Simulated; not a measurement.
# BeC3: one candidate of a structure search, part 3 of 3

The task: take a trial cell of BeC3 to zero force and stress.

DFT PBE, scalar-relativistic, plane waves, PAW. Earlier steps stand in the parts before.

## (5) Spin check on a coarse mesh

input.yaml reads:

```yaml
crystal:
  lattice:
    - [2.7048904007, 1.561669201, 1.9480133221]
    - [-2.7048904007, 1.561669201, 1.9480133221]
    - [0.0, -3.123338402, 1.9480133221]
  atoms:
    - { symbol: Be, position: [0.0, 0.0, 0.0] }
    - { symbol: C, position: [0.5, 0.5, 0.5], spin: 1.0 }
    - { symbol: C, position: [0.7207927312, 0.7207927312, 0.7207927312], spin: 1.0 }
    - { symbol: C, position: [0.2792072688, 0.2792072688, 0.2792072688], spin: 1.0 }
basis:
  ecutwfc: 420
kpoints:
  mp_grid: { grid: [6, 6, 6] }
hamiltonian:
  xc: pbe
scf:
  occupations: { method: gaussian, width: 0.1 }
  lower_state_search: "off"
output:
  forces: true
  stress: true
  eigenvalues: true
  populations: true
magnetization:
  spin_polarized: true
```

Launch:

```sh
$ dft run input.yaml --threads 1 --pin off --max-ram 2560MiB --backend cpu --events-out ev --progress --plain --runs-dir out
```

What it wrote (excerpt; [...] marks lines left out):

```text
[...]
SCF converged after 18 iterations
Magnetization: -0.0000 μB (7.0000 up, 7.0000 down)
Absolute magnetization: 0.0000 μB (∫|ρ↑−ρ↓|, with the PAW one-centre terms)
Spin contamination: 0.0000 ħ² per cell (⟨S²⟩ above its minimum at these occupations)
[...]
  P = ⅓ Tr σ = 0.0259 GPa (0.259 kbar)
--- Band table (eV; the first three rows and the last of 64) ---
  k-point 0 ↑: bands = ["-12.3431", "-8.5975", "-3.4858", "-1.5690", "0.4436", "0.4436", "2.5458", "2.5458", "6.3796", "6.3796", "9.2937", "12.8678", "12.8678"]
[...]
--- Löwdin populations: 4 sites ---
  site symbol       q [e]    m [muB]
     0     Be      0.5044    -0.0000
     1      C      3.9679     0.0000
     2      C      4.6233    -0.0000
     3      C      4.6233    -0.0000
  spilling = 0.020074 (of n_electrons = 14.000000)
```

Wall time 6.1 s (1 thread of Arm Neoverse V1, shared host); peak memory 0.34 GiB.

By site:

| atom | Löwdin electrons |
| --- | --- |
| Be1 | 0.50 |
| C2 | 3.97 |
| C3 | 4.62 |
| C4 | 4.62 |

The Löwdin counts miss 0.28 of the 14 electrons, which the atomic orbitals do not span, so they are no charges.

The same cell is solved with trial moments on C. The largest site moment that stays is 0.00 μB and the cell's total 0.00 μB. The workflow keeps spin only above 0.25 μB on a site, so the next run goes without spin.

## (6) Final relaxation

The end of the coarse run is made exact in the group found at a tolerance of 0.06 Å and reduced to its primitive cell.

input.yaml reads:

```yaml
crystal:
  lattice:
    - [2.7048904007, 1.561669201, 1.9480133221]
    - [-2.7048904007, 1.561669201, 1.9480133221]
    - [0.0, -3.123338402, 1.9480133221]
  atoms:
    - { symbol: Be, position: [0.0, 0.0, 0.0] }
    - { symbol: C, position: [0.5, 0.5, 0.5] }
    - { symbol: C, position: [0.7207927312, 0.7207927312, 0.7207927312] }
    - { symbol: C, position: [0.2792072688, 0.2792072688, 0.2792072688] }
basis:
  ecutwfc: 420
kpoints:
  mp_grid: { grid: [12, 12, 12] }
hamiltonian:
  xc: pbe
scf:
  occupations: { method: gaussian, width: 0.1 }
output:
  forces: true
  stress: true
  eigenvalues: true
  write_density: true
  write_potential: true
  elf: true
  volumetric_format: npy
relax:
  adjacent_minimum: "off"
  f_tol: 0.01
  max_steps: 80
  cell: { stress_tol: 0.05 }
```

Launch:

```sh
$ dft run input.yaml --threads 1 --pin off --max-ram 2560MiB --backend cpu --events-out ev --progress --plain --runs-dir out
```

What it wrote:

```text
Warning: RAYON_NUM_THREADS=1 ignored (pool sized by the plan → 1); use --threads N
Engine: dft, aarch64-unknown-linux-gnu
Pseudopotentials: kind: paw
Pseudopotential: Be, paw, valence charge 2, recommended cutoff 420 eV (normal), Be.paw
Pseudopotential: C, paw, valence charge 4, recommended cutoff 420 eV (normal), C.paw
Functional definition: PBE
  parameter kappa = 0.804
  parameter beta = 0.06672455060314922
  exchange = pbe_x(kappa = kappa, mu = beta*pi^2/3)
  correlation = pbe_c(beta = beta)
Crystal: 4 atoms, lattice volume = 49.372 Å³
Basis set: ecut = 420 eV, 943 PW (Γ), exchange–correlation on 50×50×50 points (8 copies of the dense FFT grid, shifted against one another)
Bands: 11, of which v1, the nominal top of the filled ones, is band 7 counted from 1 (6 counted from 0)
Symmetry: 12 space group operations
Space group: R-3m (ITA 166), of the structure as read, at distance tolerance 3.7e-5 Å
k-points: 189 of 1728
Non-local potential: Be, projectors of the file, l = 0: 2, l = 1: 2, l = 2: 1
Non-local potential: C, projectors of the file, l = 0: 2, l = 1: 2, l = 2: 1
PAW form: soft (Blöchl's): semilocal exchange-correlation on the pseudo side does not see the compensation charge
PAW one-centre angular grid: Be, 110 points (default); XC on 64 Gauss nodes
PAW one-centre angular grid: C, 110 points (default); XC on 64 Gauss nodes
Initial density: superposition of atomic densities (neutral atoms: chi_scale 0, normalization atom), corrected by the library's trained network
Initial wavefunctions: pseudopotential atomic-orbital guess
Functional: x = pbe(κ = 0.804, μ = 0.2195149727645171), c = pbe(β = 0.06672455060314922)
SCF iter   1: F=—  HF=-840.562069 eV  |F-HF|=—  |Δ(HF+E_count)|=         —  Δρ=6.97e-3  dr2=2.44e-2  ethr=1.77e-3  ⟨swp⟩=5.7  Hψ=14109  notcnv=0
preconditioner: auto → none  [metal: Δε(μ)=0.002 eV  Ē_g=10.844 eV  σ=0.100 eV  W_gap=0.01  n_scr=6 (ndim 8)  ℏωp=19.8 eV  f_vac=0.000  D(μ)=1.84/eV (n_scr^D=18)  sad-step TF]
SCF iter   2: F=—  HF=-840.560045 eV  |F-HF|=—  |Δ(HF+E_count)|=   2.02e-3  Δρ=3.97e-3  dr2=1.03e-2  ethr=1.74e-4  ⟨swp⟩=1.3  Hψ=3700  notcnv=0
SCF iter   3: F=—  HF=-840.559632 eV  |F-HF|=—  |Δ(HF+E_count)|=   4.13e-4  Δρ=1.24e-3  dr2=1.26e-3  ethr=7.33e-5  ⟨swp⟩=2.0  Hψ=3722  notcnv=0
SCF iter   4: F=—  HF=-840.559270 eV  |F-HF|=—  |Δ(HF+E_count)|=   3.62e-4  Δρ=3.51e-4  dr2=4.97e-5  ethr=8.98e-6  ⟨swp⟩=2.3  Hψ=2913  notcnv=0
SCF iter   5: F=—  HF=-840.559377 eV  |F-HF|=—  |Δ(HF+E_count)|=   1.07e-4  Δρ=1.03e-4  dr2=6.68e-6  ethr=3.55e-7  ⟨swp⟩=2.3  Hψ=3280  notcnv=0
SCF iter   6: F=—  HF=-840.559376 eV  |F-HF|=—  |Δ(HF+E_count)|=   1.25e-6  Δρ=3.60e-5  dr2=1.07e-6  ethr=4.77e-8  ⟨swp⟩=2.5  Hψ=3465  notcnv=0
SCF iter   7: F=-840.559376 eV  HF=-840.559376 eV  |F-HF|=1.80e-8  |Δ(HF+E_count)|=   3.03e-7  Δρ=5.87e-6  dr2=2.46e-8  ethr=7.14e-10  ⟨swp⟩=7.5  Hψ=13597  notcnv=0
SCF 1 converged in 7 iterations: F = -840.559376 eV  dr2 = 2.46e-8
relax step   1: F+E_penalty+E_count = -840.55937552 eV  Δ(F+E_penalty+E_count) = +0.000e0 eV  max|allowed force component| = 8.173e-3 eV/Å  Δτ_max = 0.0000 Å  P = +0.018 GPa  Ω = 49.372 Å³  (7 SCF iters, dr2 threshold 1.00e-7 eV, accepted)
Crystal: 4 atoms, lattice volume = 49.618 Å³
Initial density: handed on by an earlier stage of this run
Initial wavefunctions: those handed on with the density
iter 1 solved again at ethr=1.33e-6 eV; its pass at ethr=3.10e-3 eV (dr2=1.86e-4 eV) is discarded
SCF iter   1: F=—  HF=-840.558939 eV  |F-HF|=—  |Δ(HF+E_count)|=         —  Δρ=4.75e-4  dr2=1.41e-4  ethr=1.33e-6  ⟨swp⟩=2.0  Hψ=15101  notcnv=0
preconditioner: auto → none  [metal: Δε(μ)=0.003 eV  Ē_g=10.839 eV  σ=0.100 eV  W_gap=0.02  n_scr=6 (ndim 8)  ℏωp=19.7 eV  f_vac=0.000  D(μ)=1.86/eV (n_scr^D=18)]
SCF iter   2: F=—  HF=-840.558899 eV  |F-HF|=—  |Δ(HF+E_count)|=   4.00e-5  Δρ=1.61e-4  dr2=1.20e-5  ethr=1.00e-6  ⟨swp⟩=2.4  Hψ=3211  notcnv=0
SCF iter   3: F=—  HF=-840.558997 eV  |F-HF|=—  |Δ(HF+E_count)|=   9.81e-5  Δρ=4.28e-5  dr2=4.39e-7  ethr=8.57e-8  ⟨swp⟩=2.6  Hψ=3390  notcnv=0
iter 4 did not close the SCF: its close was put off for the readings that it lacked (scf_convergence_deferred on its scf_iter line)
SCF iter   4: F=-840.558998 eV  HF=-840.558998 eV  |F-HF|=1.74e-8  |Δ(HF+E_count)|=   3.34e-7  Δρ=8.51e-6  dr2=1.52e-8  ethr=3.14e-9  ⟨swp⟩=2.4  Hψ=3435  notcnv=0
iter 5 did not close the SCF: its close was put off for the readings that it lacked (scf_convergence_deferred on its scf_iter line)
SCF iter   5: F=-840.558998 eV  HF=-840.558998 eV  |F-HF|=2.90e-11  |Δ(HF+E_count)|=   1.87e-8  Δρ=5.18e-7  dr2=8.90e-11  ethr=1.09e-10  ⟨swp⟩=2.0  Hψ=3065  notcnv=0
SCF iter   6: F=-840.558998 eV  HF=-840.558998 eV  |F-HF|=8.87e-12  |Δ(HF+E_count)|=  5.95e-11  Δρ=1.55e-7  dr2=1.42e-11  ethr=1.00e-12  ⟨swp⟩=4.9  Hψ=10852  notcnv=0
SCF 2 converged in 6 iterations: F = -840.558998 eV  dr2 = 1.42e-11
relax step   2: F+E_penalty+E_count = -840.55899779 eV  Δ(F+E_penalty+E_count) = +3.777e-4 eV  max|allowed force component| = 6.061e-3 eV/Å  Δτ_max = 0.0002 Å  P = -0.036 GPa  Ω = 49.618 Å³  energy of the carried Pulay correction = -4.993e-4 eV  (6 SCF iters, accepted)
Crystal: 4 atoms, lattice volume = 49.672 Å³
Basis set: ecut = 420 eV, 955 PW (Γ), exchange–correlation on 50×50×50 points (8 copies of the dense FFT grid, shifted against one another)
iter 1 solved again at ethr=1.02e-7 eV; its pass at ethr=3.10e-3 eV (dr2=1.43e-5 eV) is discarded
SCF iter   1: F=—  HF=-840.558801 eV  |F-HF|=—  |Δ(HF+E_count)|=         —  Δρ=1.39e-4  dr2=1.18e-5  ethr=1.02e-7  ⟨swp⟩=2.0  Hψ=15106  notcnv=0
preconditioner: auto → none  [metal: Δε(μ)=0.007 eV  Ē_g=10.842 eV  σ=0.100 eV  W_gap=0.04  n_scr=6 (ndim 8)  ℏωp=19.7 eV  f_vac=0.000  D(μ)=1.87/eV (n_scr^D=18)]
SCF iter   2: F=—  HF=-840.558896 eV  |F-HF|=—  |Δ(HF+E_count)|=   9.55e-5  Δρ=4.72e-5  dr2=6.30e-7  ethr=8.42e-8  ⟨swp⟩=2.4  Hψ=3242  notcnv=0
iter 3 did not close the SCF: its close was put off for the readings that it lacked (scf_convergence_deferred on its scf_iter line)
SCF iter   3: F=-840.558896 eV  HF=-840.558896 eV  |F-HF|=3.54e-8  |Δ(HF+E_count)|=   1.17e-7  Δρ=1.55e-5  dr2=4.20e-8  ethr=4.50e-9  ⟨swp⟩=2.8  Hψ=3617  notcnv=0
iter 4 did not close the SCF: its close was put off for the readings that it lacked (scf_convergence_deferred on its scf_iter line)
SCF iter   4: F=-840.558896 eV  HF=-840.558896 eV  |F-HF|=8.90e-11  |Δ(HF+E_count)|=   3.85e-8  Δρ=1.32e-6  dr2=6.23e-10  ethr=3.00e-10  ⟨swp⟩=2.5  Hψ=3405  notcnv=0
iter 5 did not close the SCF: its close was put off for the readings that it lacked (scf_convergence_deferred on its scf_iter line)
SCF iter   5: F=-840.558896 eV  HF=-840.558896 eV  |F-HF|=4.55e-12  |Δ(HF+E_count)|=  1.32e-10  Δρ=2.27e-7  dr2=1.51e-11  ethr=4.45e-12  ⟨swp⟩=2.1  Hψ=3331  notcnv=0
SCF iter   6: F=-840.558896 eV  HF=-840.558896 eV  |F-HF|=6.82e-13  |Δ(HF+E_count)|=  9.32e-12  Δρ=4.42e-8  dr2=4.47e-13  ethr=1.00e-12  ⟨swp⟩=5.0  Hψ=9860  notcnv=0
SCF 3 converged in 6 iterations: F = -840.558896 eV  dr2 = 4.47e-13
relax step   3: F+E_penalty+E_count = -840.55889617 eV  Δ(F+E_penalty+E_count) = +1.016e-4 eV  max|allowed force component| = 2.257e-3 eV/Å  Δτ_max = 0.0003 Å  P = +0.006 GPa  Ω = 49.672 Å³  energy of the carried Pulay correction = -6.127e-4 eV  (6 SCF iters, accepted)
Initial wavefunctions: pseudopotential atomic-orbital guess (no wavefunctions were taken with the density)
iter 1 solved again at ethr=1.31e-6 eV; its pass at ethr=3.10e-3 eV (dr2=1.83e-4 eV) is discarded
SCF iter   1: F=—  HF=-840.559432 eV  |F-HF|=—  |Δ(HF+E_count)|=         —  Δρ=2.88e-5  dr2=6.17e-8  ethr=1.31e-6  ⟨swp⟩=3.1  Hψ=19565  notcnv=0
eigensolver tolerance schedule: the retry pair's looser diagonalisation over-reported the residual by 2959.09 of it (diagonalisation noise at an unbounded share of the residual, at the tolerance the schedule requests for it); recorded, not acted on — ethr = c·dr2/N_el stays at c = 1.0e-1
preconditioner: auto → none  [metal: Δε(μ)=0.007 eV  Ē_g=10.843 eV  σ=0.100 eV  W_gap=0.04  n_scr=6 (ndim 8)  ℏωp=19.7 eV  f_vac=0.000  D(μ)=1.87/eV (n_scr^D=18)]
SCF iter   2: F=—  HF=-840.559531 eV  |F-HF|=—  |Δ(HF+E_count)|=   9.93e-5  Δρ=1.46e-5  dr2=1.45e-8  ethr=4.41e-10  ⟨swp⟩=2.9  Hψ=3958  notcnv=0
SCF iter   3: F=—  HF=-840.559531 eV  |F-HF|=—  |Δ(HF+E_count)|=   7.67e-8  Δρ=1.62e-6  dr2=5.51e-10  ethr=1.03e-10  ⟨swp⟩=2.0  Hψ=3416  notcnv=0
SCF iter   4: F=—  HF=-840.559531 eV  |F-HF|=—  |Δ(HF+E_count)|=  4.28e-10  Δρ=5.22e-7  dr2=4.39e-11  ethr=3.93e-12  ⟨swp⟩=2.5  Hψ=3496  notcnv=0
iter 5 did not close the SCF: its close was put off for the readings that it lacked (scf_convergence_deferred on its scf_iter line)
SCF iter   5: F=-840.559531 eV  HF=-840.559531 eV  |F-HF|=0.00e0  |Δ(HF+E_count)|=  6.73e-11  Δρ=3.26e-8  dr2=5.35e-13  ethr=1.00e-12  ⟨swp⟩=2.1  Hψ=3414  notcnv=0
SCF iter   6: F=-840.559531 eV  HF=-840.559531 eV  |F-HF|=1.14e-13  |Δ(HF+E_count)|=  2.27e-13  Δρ=1.58e-8  dr2=6.38e-14  ethr=1.00e-12  ⟨swp⟩=4.0  Hψ=8585  notcnv=0
SCF 4 converged in 6 iterations: F = -840.559531 eV  dr2 = 6.38e-14
relax step   4: F+E_penalty+E_count = -840.55953143 eV  Δ(F+E_penalty+E_count) = -6.353e-4 eV  max|allowed force component| = 2.456e-3 eV/Å  Δτ_max = 0.0000 Å  P = +0.024 GPa  Ω = 49.672 Å³  stress off target by 2.48e-2 GPa  SCF on the basis re-selected at this cell (its energy is not comparable with the rows above)  (6 SCF iters)
basis re-selected at this cell: Δ(F+E_penalty+E_count) = -6.353e-4 eV, ΔP = +0.018 GPa vs the last step (what re-selecting the basis moved, of the pressure what is left beyond the Pulay correction that the steps carried, after the strain that the cell walked since its last selection, with what the two solves' SCF thresholds leave and, on support functions, any second-order correction that the steps lacked; it is no measure of the basis error at this ecutwfc). This SCF's stress stands 2.48e-2 GPa from its target on what of the cell is left free (relax.cell.stress_tol is 5.00e-2 GPa) and its largest allowed force component is 2.46e-3 eV/Å (relax.f_tol is 1.00e-2 eV/Å): within both
SCF converged after 6 iterations
Free energy (F): -840.559531 eV
Harris-Foulkes:  -840.559531 eV  (|F-HF|=1.14e-13)
Internal energy: -840.550194 eV  (E = F + TS)
E sigma→0 (E₀):  -840.554863 eV
Entropy (-TS):   -0.009338 eV (-2.334 meV/atom)
Fermi energy:    2.885822 eV
--- Per-component energies (eV) ---
  E_band       = -50.687611
  E_kinetic    = 277.325531
  E_local      = -477.246168  (includes V_loc(G=0)·N_el)
  E_nonlocal   = 89.714160
  E_hartree    = 135.671932
  E_xc         = -158.089703
  E_vxc        = -191.246564  (∫ρ·V_xc dr)
  E_paw        = -356.664872  (= ΣΔE_a)
  E_vpaw       = -20.578458  (= ΣTr[D̂ρ^β])
  E_aug_tail   = 0.000020  (compensation charges beyond the density's cutoff)
  E_ewald      = -351.261094
  E_smearing   = -0.009338  (= −TS)
  E_closure    = -0.000000  (closes the sum)
  Σ components = -840.559531   (vs F -840.559531, Δ=0.00e0)
--- Forces (eV/Å), atoms counted from 1 ---
  atom   1  Be    -0.00000000     0.00000000     0.00000000
  atom   2  C     -0.00000000     0.00000000     0.00000000
  atom   3  C      0.00000000    -0.00000000    -0.00245555
  atom   4  C      0.00000000     0.00000000     0.00245555
  max |Σ_I F_I| component: 1.16e-18 eV/Å
--- Stress (GPa, compression-positive) ---
        0.024831       0.000000       0.000000
        0.000000       0.024831      -0.000000
        0.000000      -0.000000       0.022173
  P = ⅓ Tr σ = 0.0239 GPa (0.239 kbar)
--- Band table (eV; the first three rows and the last of 189) ---
  k-point 0: bands = ["-12.3830", "-8.6559", "-3.5364", "-1.6290", "0.3793", "0.3793", "2.5072", "2.5072", "6.3198", "6.3198", "9.2061"]
  k-point 1: bands = ["-12.3615", "-8.6748", "-3.5233", "-1.6629", "0.2479", "0.3717", "2.5316", "2.5535", "6.3652", "6.4608", "9.3574"]
  k-point 2: bands = ["-12.3011", "-8.7294", "-3.4813", "-1.7741", "-0.0214", "0.3526", "2.5049", "2.6802", "6.5019", "6.9059", "9.7565"]
  k-point 188: bands = ["-11.5513", "-8.9332", "-3.3351", "-1.7850", "-1.4285", "-1.4285", "1.4223", "1.4223", "10.0530", "10.6494", "10.6494"]
--- Relaxed structure (3 steps of the walk, 3 accepted, 1 SCFs on fresh bases) ---
  F+E_penalty+E_count = -840.55953143 eV   max|allowed force component| = 2.456e-3 eV/Å   (the final SCF, on the basis selected at the relaxed cell)
  cell:  # Å, volume = 49.6721 Å³
    - [2.7136848218625222, 1.5667466623981288, 1.9471683730967428]
    - [-2.7136848218625222, 1.5667466623981288, 1.9471683730967428]
    - [6.093608526318107e-19, -3.1334933247962575, 1.9471683730967428]
  atoms:
    - { symbol: Be, position: [-1.1595169809087767e-21, -1.1595169809087774e-21, -1.159516980908781e-21] }
    - { symbol: C, position: [0.5, 0.5, 0.5] }
    - { symbol: C, position: [0.7208664580779185, 0.7208664580779185, 0.7208664580779185] }
    - { symbol: C, position: [0.27913354192208145, 0.27913354192208145, 0.27913354192208145] }
```

Wall time 32 s (1 thread of Arm Neoverse V1, shared host); peak memory 0.45 GiB.

Step by step:

| step | E - E(step 1) (eV/cell) | largest force component (eV/Å) | pressure (GPa) | volume (Å³) |
| --- | --- | --- | --- | --- |
| 1 | 0.0000 | 0.0082 | 0.02 | 49.37 |
| 2 | 0.0004 | 0.0061 | -0.04 | 49.62 |
| 3 | 0.0005 | 0.0023 | 0.01 | 49.67 |
| 4 | -0.0002 | 0.0025 | 0.02 | 49.67 |

Step 1 is the start. Step 4 repeats the geometry before it on a plane-wave basis chosen anew for that cell, so its energy need not be comparable with the rows above.

Lengths and angles in the start's conventional setting:

|  | before | after | change |
| --- | --- | --- | --- |
| a (Å) | 5.410 | 5.427 | +0.3 % |
| b (Å) | 5.410 | 5.427 | +0.3 % |
| c (Å) | 5.844 | 5.842 | 0.0 % |
| volume (Å³/atom) | 12.34 | 12.42 | +0.6 % |
| shortest distance (Å) | 1.290 | 1.290 | 0.0 % |
| space group (0.01 Å) | R-3m | R-3m | same |

The run keeps the 12 symmetry operations of the start, so it could not have lowered the symmetry.

The maps below are laid out on this run's own conventional cell (a, b, c = 5.427, 5.427, 5.842 Å).

Density in a lattice plane of the grid's cell (edges 5.43 and 5.84 Å, at 0.000 of the third edge), which holds Be and C.

Ten even steps from ' ' (0.04 e/Å³) to '@' (2.51 e/Å³):
```
                                            
::::..                                  ..::
==--::..                              ..::--
##**--..                              ..--**
##**==::                              ::==**
##**==::                              ::==**
@@##==::                              ::==##
@@%%==::                              ::==%%
@@##==::                              ::==##
##**==::                              ::==**
@@##==::                              ::==##
@@%%==::                              ::==%%
@@##==::                              ::==##
##**==::                              ::==**
##**==::                              ::==**
##**--..                              ..--**
==--::..                              ..::--
::::..                                  ..::
                                            
                                            
```
Columns run along the first of these edges and rows up along the second, over one cell in 22 and 20 even steps from the bottom left corner. Atoms in the plane (fractional): Be at (0.00, 0.00), C at (1.00, 0.50), C at (1.00, 0.72), C at (1.00, 0.28).

ELF in the same plane.

Values, 12 rows by 12 columns:
```
0.69 0.69 0.48 0.09 0.03 0.04 0.04 0.04 0.03 0.09 0.48 0.69
0.95 0.94 0.78 0.17 0.03 0.04 0.04 0.04 0.03 0.17 0.78 0.94
0.27 0.63 0.69 0.21 0.03 0.04 0.05 0.04 0.03 0.21 0.69 0.63
0.50 0.68 0.60 0.17 0.03 0.06 0.09 0.06 0.03 0.17 0.60 0.68
0.81 0.83 0.64 0.14 0.03 0.08 0.10 0.08 0.03 0.14 0.64 0.83
0.00 0.44 0.60 0.12 0.03 0.07 0.10 0.07 0.03 0.12 0.60 0.44
0.81 0.83 0.64 0.14 0.03 0.08 0.10 0.08 0.03 0.14 0.64 0.83
0.50 0.68 0.60 0.17 0.03 0.06 0.09 0.06 0.03 0.17 0.60 0.68
0.27 0.63 0.69 0.21 0.03 0.04 0.05 0.04 0.03 0.21 0.69 0.63
0.95 0.94 0.78 0.17 0.03 0.04 0.04 0.04 0.03 0.17 0.78 0.94
0.69 0.69 0.48 0.09 0.03 0.04 0.04 0.04 0.03 0.09 0.48 0.69
0.00 0.01 0.10 0.06 0.03 0.04 0.04 0.04 0.03 0.06 0.10 0.01
```
Columns run along the first of these edges and rows up along the second, over one cell in 12 and 12 even steps from the bottom left corner. Atoms in the plane (fractional): Be at (0.00, 0.00), C at (1.00, 0.50), C at (1.00, 0.72), C at (1.00, 0.28).

Both are smooth fields of the valence electrons: close to the nuclei they are not physical.

The highest ELF values outside the cores: 0.96 on the Be–C line, 0.8 Å from Be; 0.90 on the C–C line, 0.6 Å from C.

## (7) Summary of results

The summary covers parts 1 to 3. Changes of volume or cell count from the first structure of part 1.

| quantity | value |
| --- | --- |
| symmetry at the end (tolerance 0.05 Å) | space group R-3m (No. 166) |
| conventional cell | a = 5.427 Å, b = 5.427 Å, c = 5.842 Å, α = 90.00°, β = 90.00°, γ = 120.00° |
| volume | 12.42 Å³/atom |
| energy over the elements | +1.26 eV/atom |
| gap on the mesh | none (metal) |

**Reading.** The space group R-3m (No. 166) is kept, and the volume per atom grows by 15.7 % from the first guess. With a positive formation energy it can't be a ground state. No finished test with a distortion of lower symmetry is shown, so the end may be a saddle point. Other magnetic orders were not searched.
